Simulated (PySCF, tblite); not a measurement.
# C2H2FP: metal-cation adducts, part 2 of 3

tblite 0.8.0 and PySCF 2.14.0. Atoms count from 0. The steps go on from the part before.

### Step 13. Relaxing the molecule at B3LYP/6-31G*

This step treats C₂H₂FKP+, `FC1=CP1.[K+]`.

The job: settings as JSON, then the geometry in Å.

```
{"job": {"xc": "B3LYP", "basis": "6-31G*", "grid": 1, "kind": "geom"}, "charge": 1, "multiplicity": 1}
F     -2.091482    -1.186406     0.171819
C     -1.013930    -0.451027     0.128682
C     -0.459127     0.647465    -0.308273
P      0.618636    -0.246080     0.897890
H     -0.541374     1.521367    -0.918891
H      1.399333    -1.032897     0.035269
K     -0.003929    -0.586566     3.946117
```

Standard output:

```text
step   0  E = -1118.23627020  max force = 0.018852
step   1  E = -1118.23830790  max force = 0.004125
step   2  E = -1118.23915909  max force = 0.003455
step   3  E = -1118.23953715  max force = 0.003928
step   4  E = -1118.23977638  max force = 0.001566
step   5  E = -1118.23989703  max force = 0.001229
step   6  E = -1118.23951158  max force = 0.004289
step   7  E = -1118.23982731  max force = 0.001970
step   8  E = -1118.23990892  max force = 0.000855
step   9  E = -1118.23984885  max force = 0.002239
step  10  E = -1118.23993138  max force = 0.000934
step  11  E = -1118.23996354  max force = 0.000542
step  12  E = -1118.23997597  max force = 0.000119
optimisation converged
```

Wall time 2.2 min (1 thread of AMD EPYC, shared host); peak memory 0.42 GiB.

Relaxation path: (the energy doesn't fall at every step)

```tsv
step	energy from step 0 (eV)	largest force component (eV/Å)
0	0.0000	0.9694
1	-0.0554	0.2121
2	-0.0786	0.1777
3	-0.0889	0.2020
4	-0.0954	0.0805
5	-0.0987	0.0632
6	-0.0882	0.2205
7	-0.0968	0.1013
8	-0.0990	0.0440
9	-0.0974	0.1151
10	-0.0996	0.0480
11	-0.1005	0.0279
12	-0.1008	0.0061
```

Distances of close pairs at the start and the end, largest changes first:

```tsv
bond	before (Å)	after (Å)	change (Å)
P3–K6	3.130	3.310	+0.180
P3–H5	1.405	1.429	+0.025
C2–P3	1.848	1.869	+0.021
C2–H4	1.069	1.080	+0.011
C1–C2	1.306	1.295	-0.011
C1–P3	1.816	1.813	-0.003
F0–C1	1.305	1.308	+0.003
```

The next job starts from the end point, and lists it.

```tsv
at the end point	value
point group (found at 0.08 Å tolerance)	C1
rotational constants (GHz, main isotopes)	5.951, 0.975, 0.899
```

### Step 14. Harmonic vibrations (C2H2FKP+): B3LYP/6-31G*

The job: settings as JSON, then the geometry in Å.

```
{"job": {"xc": "B3LYP", "basis": "6-31G*", "grid": 2, "kind": "hessian"}, "charge": 1, "multiplicity": 1}
F     -2.285911    -1.115037    -0.183249
C     -1.176176    -0.455100     0.027401
C     -0.534077     0.641144    -0.225185
P      0.416878    -0.517686     0.890902
H     -0.484604     1.593707    -0.731736
H      1.254952    -1.262741     0.004570
K      0.711694    -0.215486     4.173530
```

Standard output:

```text
coarse grid: 8536 points
cycle   1  E = -1118.2444852039  dE =  7.920e-01  |g| = 4.368e-01  |ddm| = 2.710e+00
cycle   2  E = -1118.2031239351  dE =  4.136e-02  |g| = 6.457e-01  |ddm| = 7.950e-01
cycle   3  E = -1118.2800299393  dE = -7.691e-02  |g| = 6.471e-02  |ddm| = 5.081e-01
cycle   4  E = -1118.2808202864  dE = -7.903e-04  |g| = 3.732e-02  |ddm| = 9.557e-02
cycle   5  E = -1118.2811480566  dE = -3.278e-04  |g| = 9.118e-03  |ddm| = 3.976e-02
cycle   6  E = -1118.2811662626  dE = -1.821e-05  |g| = 2.560e-03  |ddm| = 1.096e-02
cycle   7  E = -1118.2811678876  dE = -1.625e-06  |g| = 9.119e-04  |ddm| = 4.073e-03
final grid: 69368 points
cycle   8  E = -1118.2398808121  dE = -3.264e-06  |g| = 5.126e-03  |ddm| = 9.871e-03
cycle   9  E = -1118.2398695338  dE =  1.128e-05  |g| = 8.853e-03  |ddm| = 1.230e-02
cycle  10  E = -1118.2398863765  dE = -1.684e-05  |g| = 5.702e-04  |ddm| = 8.311e-03
cycle  11  E = -1118.2398864587  dE = -8.219e-08  |g| = 1.564e-04  |ddm| = 6.376e-04
cycle  12  E = -1118.2398864648  dE = -6.121e-09  |g| = 2.424e-05  |ddm| = 1.710e-04
cycle  13  E = -1118.2398864650  dE = -1.410e-10  |g| = 6.612e-06  |ddm| = 3.293e-05
cycle  14  E = -1118.2398864650  dE = -1.819e-11  |g| = 2.095e-06  |ddm| = 1.212e-05
converged SCF energy = -1118.2398864650

mode    cm-1
  1      37.8
  2      65.3
  3     125.7
  4     343.6
  5     370.0
  6     630.0
  7     695.6
  8     709.9
  9     755.3
 10     943.7
 11     976.9
 12    1136.7
 13    1861.1
 14    2352.3
 15    3311.5
ZPE 85.625  H(298)-E 105.064  G(298)-E 1.936 kJ/mol  S 345.89 J/(mol K)
```

Wall time 3.6 min (1 thread of AMD EPYC, shared host); peak memory 1.4 GiB.

Zero-point energy 85.62 kJ/mol (xTB gave 80.75).

### Step 15. Single point (C2H2FKP+): wB97X-D3(BJ)/def2-TZVP

Geometry: B3LYP/6-31G*.

Settings changed since step 14:

```diff
@@ -1,2 +1,2 @@
-{"job": {"xc": "B3LYP", "basis": "6-31G*", "grid": 2, "kind": "hessian"}, "charge": 1, "multiplicity": 1}
+{"job": {"kind": "sp", "xc": "wB97X", "basis": "def2-TZVP", "d3": "d3bj", "grid": 2}, "charge": 1, "multiplicity": 1}
 F     -2.285911    -1.115037    -0.183249
```

Standard output:

```text
coarse grid: 8536 points
cycle   1  E = -1118.3695142857  dE =  8.652e-01  |g| = 4.809e-01  |ddm| = 2.336e+00
cycle   2  E = -1118.3838227942  dE = -1.431e-02  |g| = 4.817e-01  |ddm| = 6.247e-01
cycle   3  E = -1118.4199337036  dE = -3.611e-02  |g| = 5.593e-02  |ddm| = 2.528e-01
cycle   4  E = -1118.4206468094  dE = -7.131e-04  |g| = 1.548e-02  |ddm| = 7.644e-02
cycle   5  E = -1118.4207287484  dE = -8.194e-05  |g| = 7.543e-03  |ddm| = 2.996e-02
cycle   6  E = -1118.4207432458  dE = -1.450e-05  |g| = 2.002e-03  |ddm| = 9.050e-03
cycle   7  E = -1118.4207451582  dE = -1.912e-06  |g| = 8.248e-04  |ddm| = 3.169e-03
final grid: 69368 points
cycle   8  E = -1118.4178918215  dE = -2.893e-05  |g| = 4.929e-03  |ddm| = 2.279e-02
cycle   9  E = -1118.4178914353  dE =  3.862e-07  |g| = 5.288e-03  |ddm| = 6.274e-03
cycle  10  E = -1118.4178952629  dE = -3.828e-06  |g| = 3.248e-04  |ddm| = 3.200e-03
cycle  11  E = -1118.4178952841  dE = -2.120e-08  |g| = 1.735e-04  |ddm| = 4.314e-04
cycle  12  E = -1118.4178952931  dE = -8.970e-09  |g| = 2.863e-05  |ddm| = 1.708e-04
converged SCF energy = -1118.4178952931
```

It took 16 s on 1 thread of AMD EPYC, shared host; peak memory 0.65 GiB.

### Step 16. Geometry optimisation with GFN2-xTB

This step treats C2H2FNaP+, `FC1=CP1.[Na+]`.

The job: settings as JSON, then the geometry in Å.

```
{"job": {"kind": "relax", "xc": "GFN2-xTB", "basis": "xTB"}, "charge": 1, "multiplicity": 1}
F     -0.987300    -0.472200     1.708700
C     -0.318700    -0.040800     0.645900
C     -0.392500     0.583200    -0.447800
P      1.351300     0.054100    -0.086900
H     -1.029700     1.117500    -1.148900
H      1.389300    -1.234700    -0.758900
Na     0.272800     1.914200     2.116600
```

Standard output:

```text
step      E/eV     max force
  0    -334.18195    3.425
  1    -334.14373    3.969
  2    -334.26122    0.505
  3    -334.26693    0.292
  4    -334.27160    0.337
  5    -334.27584    0.262
  6    -334.27995    0.271
  7    -334.28327    0.167
  8    -334.28536    0.173
  9    -334.28798    0.183
 10    -334.29247    0.269
 11    -334.29941    0.344
 12    -334.30756    0.300
 13    -334.31430    0.238
 14    -334.31875    0.220
 15    -334.32371    0.337
 16    -334.33370    0.490
 17    -334.34752    0.491
 18    -334.36259    0.513
 19    -334.38004    0.502
 20    -334.39599    0.574
 21    -334.40937    0.571
 22    -334.42446    0.442
 23    -334.43788    0.368
 24    -334.44775    0.310
 25    -334.45446    0.271
 26    -334.45676    0.353
 27    -334.45970    0.112
 28    -334.46056    0.106
 29    -334.46155    0.107
 30    -334.46252    0.122
 31    -334.46368    0.112
 32    -334.46443    0.072
 33    -334.46480    0.074
 34    -334.46496    0.050
 35    -334.46506    0.039
 36    -334.46516    0.029
 37    -334.46524    0.026
 38    -334.46530    0.032
 39    -334.46536    0.021
 40    -334.46540    0.019
 41    -334.46543    0.021
 42    -334.46546    0.021
 43    -334.46553    0.033
 44    -334.46566    0.048
 45    -334.46590    0.060
 46    -334.46619    0.062
 47    -334.46646    0.058
 48    -334.46670    0.053
 49    -334.46705    0.072
 50    -334.46776    0.121
 51    -334.46920    0.182
 52    -334.47116    0.195
 53    -334.47383    0.167
 54    -334.47605    0.107
 55    -334.47689    0.115
 56    -334.47722    0.061
 57    -334.47713    0.157
 58    -334.47784    0.115
 59    -334.47813    0.061
 60    -334.47879    0.067
 61    -334.47906    0.086
 62    -334.47994    0.165
 63    -334.48080    0.200
 64    -334.48141    0.138
 65    -334.48147    0.193
 66    -334.48211    0.082
 67    -334.48226    0.014
 68    -334.48229    0.010
 69    -334.48229    0.009
```

The steps of the relaxation: (not every step is listed) (the energy doesn't fall at every step)

```tsv
step	energy from step 0 (eV)	largest force (eV/Å)
0	0.0000	3.4248
1	0.0382	3.9685
2	-0.0793	0.5050
3	-0.0850	0.2921
4	-0.0897	0.3367
5	-0.0939	0.2623
6	-0.0980	0.2709
7	-0.1013	0.1666
8	-0.1034	0.1735
13	-0.1324	0.2384
18	-0.1806	0.5126
23	-0.2559	0.3684
28	-0.2786	0.1063
33	-0.2829	0.0742
38	-0.2834	0.0319
43	-0.2836	0.0334
48	-0.2848	0.0535
53	-0.2919	0.1675
58	-0.2959	0.1151
63	-0.2989	0.1997
64	-0.2995	0.1380
65	-0.2995	0.1934
66	-0.3002	0.0816
67	-0.3003	0.0137
68	-0.3003	0.0102
69	-0.3003	0.0085
```

Distances of close pairs at the start and the end, largest changes first:

```tsv
bond	before (Å)	after (Å)	change (Å)
C1–Na6	2.517	3.938	+1.421
P3–Na6	3.079	2.787	-0.291
P3–H5	1.454	1.402	-0.052
C1–C2	1.261	1.308	+0.046
F0–C1	1.328	1.298	-0.029
C2–H4	1.088	1.070	-0.018
C2–P3	1.858	1.843	-0.015
C1–P3	1.826	1.816	-0.010
```

The next job starts from the end point, and lists it.

### Step 17. Vibrational analysis with GFN2-xTB

The job: settings as JSON, then the geometry in Å.

```
{"job": {"kind": "ir", "xc": "GFN2-xTB", "basis": "xTB"}, "charge": 1, "multiplicity": 1}
F     -1.582221    -0.850932     1.260104
C     -0.762825    -0.232120     0.465361
C     -0.617136     0.463193    -0.632514
P      0.948699     0.361113     0.333550
H     -1.075358     0.865517    -1.511165
H      1.565093    -0.755913    -0.246691
Na     1.809002     2.070510     2.360025
```

Standard output:

```text
mode    cm-1     km/mol
  1      31.6     13.51
  2      84.7     10.68
  3     146.7     18.33
  4     309.8     14.72
  5     340.4      4.09
  6     611.6     10.05
  7     614.8     24.29
  8     682.5     17.13
  9     734.8     11.21
 10     872.7     14.61
 11     911.0     37.58
 12    1071.5    195.52
 13    1823.0    197.15
 14    2220.3     54.57
 15    3138.7     48.80
ZPE 81.311  H(298)-E 101.029  G(298)-E -0.687 kJ/mol  S 341.16 J/(mol K)
```

Which atoms move in the most intense modes:

```tsv
cm⁻¹	km/mol	atoms
147	18.3	Na6 59 %, P3 35 %
615	24.3	H4 41 %, C2 21 %, H5 19 %
682	17.1	H5 51 %, H4 40 %
911	37.6	H5 81 %
1072	195.5	C1 35 %, F0 32 %, C2 28 %
1823	197.2	C1 64 %, C2 28 %
2220	54.6	H5 97 %
3139	48.8	H4 90 %
```

### Step 18. Relaxing the molecule at B3LYP/6-31G*

This step treats C₂H₂FNaP+, `FC1=CP1.[Na+]`.

Settings changed since step 17:

```diff
@@ -1,2 +1,2 @@
-{"job": {"kind": "ir", "xc": "GFN2-xTB", "basis": "xTB"}, "charge": 1, "multiplicity": 1}
+{"job": {"xc": "B3LYP", "basis": "6-31G*", "grid": 1, "kind": "geom"}, "charge": 1, "multiplicity": 1}
 F     -1.582221    -0.850932     1.260104
```

Standard output:

```text
step   0  E = -680.60654171  max force = 0.018228
step   1  E = -680.60899373  max force = 0.003697
step   2  E = -680.60913423  max force = 0.001550
step   3  E = -680.60922533  max force = 0.001163
step   4  E = -680.60928153  max force = 0.001097
step   5  E = -680.60929241  max force = 0.000401
optimisation converged
```

Run time: 45 s. Hardware: 1 thread of AMD EPYC, shared host.

Relaxation path:

```tsv
step	energy from step 0 (eV)	largest force component (eV/Å)
0	0.0000	0.9373
1	-0.0667	0.1901
2	-0.0705	0.0797
3	-0.0730	0.0598
4	-0.0746	0.0564
5	-0.0749	0.0206
```

Distances of close pairs at the start and the end, largest changes first:

```tsv
bond	before (Å)	after (Å)	change (Å)
P3–Na6	2.787	2.847	+0.059
P3–H5	1.402	1.425	+0.023
C2–P3	1.843	1.860	+0.017
C2–H4	1.070	1.080	+0.011
C1–C2	1.308	1.298	-0.010
C1–P3	1.816	1.809	-0.008
F0–C1	1.298	1.305	+0.007
```

The end geometry stands in the next job.

```tsv
at the end point	value
point group (found at 0.08 Å tolerance)	C1
rotational constants (GHz, main isotopes)	6.716, 1.544, 1.382
```

### Step 19. Harmonic vibrations (C₂H₂FNaP+): B3LYP/6-31G*

The job: settings as JSON, then the geometry in Å.

```
{"job": {"xc": "B3LYP", "basis": "6-31G*", "grid": 2, "kind": "hessian"}, "charge": 1, "multiplicity": 1}
F     -1.648534    -1.038480     1.121538
C     -0.813621    -0.288595     0.455176
C     -0.672300     0.489595    -0.573549
P      0.888828     0.321054     0.423483
H     -1.091316     0.949143    -1.457028
H      1.643286    -0.712019    -0.203501
Na     1.978856     2.200819     2.262424
```

Standard output:

```text
coarse grid: 7752 points
cycle   1  E = -680.6188107820  dE =  8.623e-01  |g| = 4.399e-01  |ddm| = 2.701e+00
cycle   2  E = -680.5749287905  dE =  4.388e-02  |g| = 6.595e-01  |ddm| = 8.387e-01
cycle   3  E = -680.6557028530  dE = -8.077e-02  |g| = 5.827e-02  |ddm| = 5.254e-01
cycle   4  E = -680.6563109251  dE = -6.081e-04  |g| = 3.428e-02  |ddm| = 8.712e-02
cycle   5  E = -680.6565922424  dE = -2.813e-04  |g| = 8.921e-03  |ddm| = 3.803e-02
cycle   6  E = -680.6566096147  dE = -1.737e-05  |g| = 2.654e-03  |ddm| = 1.056e-02
cycle   7  E = -680.6566113375  dE = -1.723e-06  |g| = 8.966e-04  |ddm| = 4.013e-03
final grid: 68008 points
cycle   8  E = -680.6092696771  dE = -3.370e-06  |g| = 4.555e-03  |ddm| = 9.820e-03
cycle   9  E = -680.6092600260  dE =  9.651e-06  |g| = 7.839e-03  |ddm| = 1.200e-02
cycle  10  E = -680.6092745456  dE = -1.452e-05  |g| = 5.063e-04  |ddm| = 8.093e-03
cycle  11  E = -680.6092746067  dE = -6.110e-08  |g| = 1.650e-04  |ddm| = 6.088e-04
cycle  12  E = -680.6092746137  dE = -6.978e-09  |g| = 2.675e-05  |ddm| = 1.701e-04
cycle  13  E = -680.6092746139  dE = -1.403e-10  |g| = 1.061e-05  |ddm| = 3.507e-05
cycle  14  E = -680.6092746139  dE = -2.774e-11  |g| = 3.682e-06  |ddm| = 1.766e-05
converged SCF energy = -680.6092746139

mode    cm-1
  1      62.3
  2     101.8
  3     195.6
  4     349.5
  5     382.0
  6     637.4
  7     700.3
  8     706.6
  9     757.9
 10     949.2
 11     983.6
 12    1140.5
 13    1857.6
 14    2385.6
 15    3309.9
ZPE 86.848  H(298)-E 105.581  G(298)-E 6.141 kJ/mol  S 333.52 J/(mol K)
```

It took 2.6 min on 1 thread of AMD EPYC, shared host; peak memory 1.2 GiB.

Zero-point energy 86.85 kJ/mol (xTB gave 81.31).

### Step 20. Single point (C2H2FNaP+): wB97X-D3(BJ)/def2-TZVP

Geometry: B3LYP/6-31G*.

Settings changed since step 19:

```diff
@@ -1,2 +1,2 @@
-{"job": {"xc": "B3LYP", "basis": "6-31G*", "grid": 2, "kind": "hessian"}, "charge": 1, "multiplicity": 1}
+{"job": {"kind": "sp", "xc": "wB97X", "basis": "def2-TZVP", "d3": "d3bj", "grid": 2}, "charge": 1, "multiplicity": 1}
 F     -1.648534    -1.038480     1.121538
```

Standard output:

```text
coarse grid: 7752 points
cycle   1  E = -680.7191055722  dE =  9.433e-01  |g| = 4.952e-01  |ddm| = 2.306e+00
cycle   2  E = -680.7359893966  dE = -1.688e-02  |g| = 4.925e-01  |ddm| = 6.463e-01
cycle   3  E = -680.7736176329  dE = -3.763e-02  |g| = 6.174e-02  |ddm| = 2.587e-01
cycle   4  E = -680.7744353674  dE = -8.177e-04  |g| = 1.745e-02  |ddm| = 7.751e-02
cycle   5  E = -680.7745363380  dE = -1.010e-04  |g| = 7.642e-03  |ddm| = 3.054e-02
cycle   6  E = -680.7745515420  dE = -1.520e-05  |g| = 2.484e-03  |ddm| = 9.334e-03
cycle   7  E = -680.7745540160  dE = -2.474e-06  |g| = 8.169e-04  |ddm| = 3.061e-03
final grid: 68008 points
cycle   8  E = -680.7783394362  dE = -2.844e-05  |g| = 5.810e-03  |ddm| = 2.375e-02
cycle   9  E = -680.7783390262  dE =  4.100e-07  |g| = 6.131e-03  |ddm| = 7.027e-03
cycle  10  E = -680.7783441010  dE = -5.075e-06  |g| = 4.502e-04  |ddm| = 3.568e-03
cycle  11  E = -680.7783441365  dE = -3.550e-08  |g| = 1.478e-04  |ddm| = 4.089e-04
cycle  12  E = -680.7783441435  dE = -7.028e-09  |g| = 4.318e-05  |ddm| = 1.612e-04
converged SCF energy = -680.7783441435
```

Wall time 17 s (1 thread of AMD EPYC, shared host); peak memory 0.66 GiB.

### Step 21. Optimising the geometry with GFN2-xTB

This step treats C₂H₂FNaP+, `FC1=CP1.[Na+]`.

The job: settings as JSON, then the geometry in Å.

```
{"job": {"kind": "relax", "xc": "GFN2-xTB", "basis": "xTB"}, "charge": 1, "multiplicity": 1}
F     -0.987300    -0.472200     1.708700
C     -0.318700    -0.040800     0.645900
C     -0.392500     0.583200    -0.447800
P      1.351300     0.054100    -0.086900
H     -1.029700     1.117500    -1.148900
H      1.389300    -1.234700    -0.758900
Na    -1.947600    -1.215900     3.707900
```

Standard output:

```text
step      E/eV     max force
  0    -334.14041    3.656
  1    -334.15698    3.724
  2    -334.25570    0.558
  3    -334.26382    0.236
  4    -334.27035    0.291
  5    -334.27515    0.319
  6    -334.28307    0.340
  7    -334.29283    0.413
  8    -334.30269    0.359
  9    -334.30995    0.235
 10    -334.31672    0.284
 11    -334.32622    0.369
 12    -334.33463    0.345
 13    -334.33886    0.168
 14    -334.34010    0.080
 15    -334.34057    0.064
 16    -334.34097    0.067
 17    -334.34142    0.062
 18    -334.34189    0.071
 19    -334.34240    0.068
 20    -334.34278    0.061
 21    -334.34294    0.031
 22    -334.34297    0.014
 23    -334.34299    0.015
 24    -334.34301    0.016
 25    -334.34303    0.018
 26    -334.34305    0.012
 27    -334.34306    0.012
 28    -334.34307    0.013
 29    -334.34309    0.019
 30    -334.34312    0.029
 31    -334.34315    0.030
 32    -334.34319    0.022
 33    -334.34322    0.022
 34    -334.34326    0.027
 35    -334.34333    0.042
 36    -334.34344    0.055
 37    -334.34358    0.051
 38    -334.34367    0.030
 39    -334.34371    0.020
 40    -334.34374    0.024
 41    -334.34378    0.027
 42    -334.34381    0.019
 43    -334.34382    0.005
```

Step by step: (not every step is listed)

```tsv
step	energy from step 0 (eV)	largest force (eV/Å)
0	0.0000	3.6564
1	-0.0166	3.7238
2	-0.1153	0.5582
3	-0.1234	0.2356
4	-0.1299	0.2912
5	-0.1347	0.3188
6	-0.1427	0.3395
7	-0.1524	0.4126
8	-0.1623	0.3594
11	-0.1858	0.3690
14	-0.1997	0.0796
17	-0.2010	0.0617
20	-0.2024	0.0606
23	-0.2026	0.0147
26	-0.2026	0.0117
29	-0.2027	0.0193
32	-0.2028	0.0216
35	-0.2029	0.0424
38	-0.2033	0.0299
39	-0.2033	0.0205
40	-0.2033	0.0239
41	-0.2034	0.0266
42	-0.2034	0.0188
43	-0.2034	0.0050
```

Close pairs (by a distance rule), those that changed most:

```tsv
bond	before (Å)	after (Å)	change (Å)
F0–Na6	2.339	1.960	-0.380
F0–C1	1.328	1.386	+0.058
C1–C2	1.261	1.299	+0.038
P3–H5	1.454	1.419	-0.035
C2–P3	1.858	1.888	+0.030
C2–H4	1.088	1.069	-0.019
C1–P3	1.826	1.833	+0.007
```

The next job starts from the end point, and lists it.

### Step 22. Vibrational analysis with GFN2-xTB

The job: settings as JSON, then the geometry in Å.

```
{"job": {"kind": "ir", "xc": "GFN2-xTB", "basis": "xTB"}, "charge": 1, "multiplicity": 1}
F     -1.065744    -0.561228     1.749772
C     -0.279205    -0.126522     0.695235
C     -0.404087     0.555306    -0.403404
P      1.381491     0.046772    -0.060355
H     -1.073022     1.084444    -1.047427
H      1.369341    -1.170829    -0.789063
Na    -1.863940    -1.036719     3.475202
```

Standard output:

```text
mode    cm-1     km/mol
  1      24.6     17.32
  2      46.3     21.29
  3     200.0     20.04
  4     277.8     28.26
  5     301.2      3.37
  6     578.0     25.97
  7     662.8     91.44
  8     666.4     15.49
  9     720.7     30.16
 10     864.5     13.63
 11     921.8     41.62
 12     954.4     84.67
 13    1744.8     51.27
 14    2139.8    151.11
 15    3152.6     13.22
ZPE 79.286  H(298)-E 99.310  G(298)-E -2.559 kJ/mol  S 341.67 J/(mol K)
```

The strongest bands and the atoms that carry them (share of the mass-weighted mode):

```tsv
cm⁻¹	km/mol	atoms
278	28.3	F0 36 %, C1 23 %, P3 21 %, C2 16 %
578	26.0	F0 34 %, C2 28 %, H4 16 %, C1 15 %
663	91.4	P3 35 %, C2 25 %, F0 18 %, C1 11 %
721	30.2	H4 73 %, C2 14 %, H5 10 %
922	41.6	H5 60 %, H4 14 %, C1 13 %
954	84.7	C1 49 %, H5 28 %, F0 11 %
1745	51.3	C1 54 %, C2 40 %
2140	151.1	H5 96 %
```

### Step 23. Relaxing the molecule at B3LYP/6-31G*

This step treats C2H2FNaP+, `FC1=CP1.[Na+]`.

Settings changed since step 22:

```diff
@@ -1,2 +1,2 @@
-{"job": {"kind": "ir", "xc": "GFN2-xTB", "basis": "xTB"}, "charge": 1, "multiplicity": 1}
+{"job": {"xc": "B3LYP", "basis": "6-31G*", "grid": 1, "kind": "geom"}, "charge": 1, "multiplicity": 1}
 F     -1.065744    -0.561228     1.749772
```

Standard output:

```text
step   0  E = -680.60278967  max force = 0.021525
step   1  E = -680.60639343  max force = 0.004428
step   2  E = -680.60662999  max force = 0.003359
step   3  E = -680.60683409  max force = 0.002049
step   4  E = -680.60686943  max force = 0.000770
step   5  E = -680.60687083  max force = 0.000332
optimisation converged
```

Wall time 48 s (1 thread of AMD EPYC, shared host).

Relaxation path:

```tsv
step	energy from step 0 (eV)	largest force component (eV/Å)
0	0.0000	1.1069
1	-0.0981	0.2277
2	-0.1045	0.1727
3	-0.1101	0.1054
4	-0.1110	0.0396
5	-0.1111	0.0171
```

Distances of close pairs at the start and the end, largest changes first:

```tsv
bond	before (Å)	after (Å)	change (Å)
F0–Na6	1.960	2.124	+0.165
C2–P3	1.888	1.923	+0.035
C1–P3	1.833	1.805	-0.027
P3–H5	1.419	1.438	+0.019
C1–C2	1.299	1.285	-0.014
C2–H4	1.069	1.079	+0.010
F0–C1	1.386	1.387	+0.001
```

The next job starts from the end point, and lists it.

```tsv
at the end point	value
point group (found at 0.08 Å tolerance)	C1
rotational constants (GHz, main isotopes)	13.022, 1.308, 1.203
```

(Continued in part 3 of 3.)
